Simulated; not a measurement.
Debugging the interaction energy of a dimer with the counterpoise correction of ClH₃Si, SMILES [SiH3]Cl (Python API).

`dimer.py`:
```python
"""Binding of a ClH3Si dimer at a trial geometry."""

import dft as az

FIRST = [
    ("Si", (-0.0967, -0.0015, -0.0044)),
    ("Cl", (1.8005, -0.4933, 0.3043)),
    ("H", (-0.987, -0.4661, 1.1054)),
    ("H", (-0.5095, -0.5573, -1.3001)),
    ("H", (-0.2075, 1.5181, -0.1052)),
]
SECOND = [
    ("Si", (-3.4331, -2.0828, -2.4984)),
    ("Cl", (-3.7296, -0.9976, -0.8641)),
    ("H", (-2.353, -3.1017, -2.3099)),
    ("H", (-3.1289, -1.1683, -3.6072)),
    ("H", (-4.7263, -2.8133, -2.853)),
]

def energy(atoms, ghosts=()):
    molecule = az.Crystal.molecule()
    for symbol, xyz in atoms:
        molecule = molecule.atom(symbol, xyz)
    calc = (
        molecule.calculation()
        .basis(gaussian="cc-pVDZ")
        .functional("r2scan")
    )
    deck = calc.input()
    if ghosts:
        deck = deck.set(az.key.basis.gaussian.ghost_atoms, [{"symbol": s, "position_ang": list(xyz)} for s, xyz in ghosts])
    return az.Session.from_dict(deck).execute().report["free_energy_ev"]

# monomers in their own basis and in the basis of the dimer
both = energy(FIRST + SECOND)
alone = energy(FIRST) + energy(SECOND)
ghosted = energy(FIRST, SECOND) + energy(SECOND, FIRST)
print(f"dimer {both:.6f} eV")
print(f"interaction, uncorrected   {23.060548 * (both - alone):8.3f} kcal/mol")
print(f"interaction, counterpoise  {23.060548 * (both - ghosted):8.3f} kcal/mol")
print(f"basis-set superposition    {23.060548 * (alone - ghosted):8.3f} kcal/mol")
```

```console
$ python dimer.py
Traceback (most recent call last):
  File "dimer.py", line 35, in <module>
    both = energy(FIRST + SECOND)
  File "dimer.py", line 32, in energy
    return az.Session.from_dict(deck).execute().report["free_energy_ev"]
           ^^^^^^^^^^^^^^^^^^^^^^^^^^^^^^^^^^
AttributeError: 'dft.Session' object has no attribute 'execute'
```

Why does it end like this?

The fault: a session has to be planned before it's executed. The change:

```diff
--- before
+++ after
@@ -31,3 +31,3 @@
         deck = deck.set(az.key.basis.gaussian.ghost_atoms, [{"symbol": s, "position_ang": list(xyz)} for s, xyz in ghosts])
-    return az.Session.from_dict(deck).execute().report["free_energy_ev"]
+    return az.Session.from_dict(deck).plan().execute().report["free_energy_ev"]
```

With that change:

```console
$ python dimer.py
dimer -40896.781408 eV
interaction, uncorrected     -0.956 kcal/mol
interaction, counterpoise    -0.596 kcal/mol
basis-set superposition       0.360 kcal/mol
```

Caveats:
- Total energies depend on the basis set; only differences at equal settings carry meaning.
- The dimer is a generated trial pose of unrelaxed monomers, not a minimum, so the figure is no binding energy, and the basis set is small.
- This level lacks the dispersion part of the attraction (electrostatics and induction are there), which can decide the sign where the interaction is weak.
- The whole script took 9.5 s on 1 thread of INTEL(R) XEON(R) PLATINUM 8581C CPU @ 2.30GHz (Emerald Rapids) (shared host), peak memory 0.24 GiB.
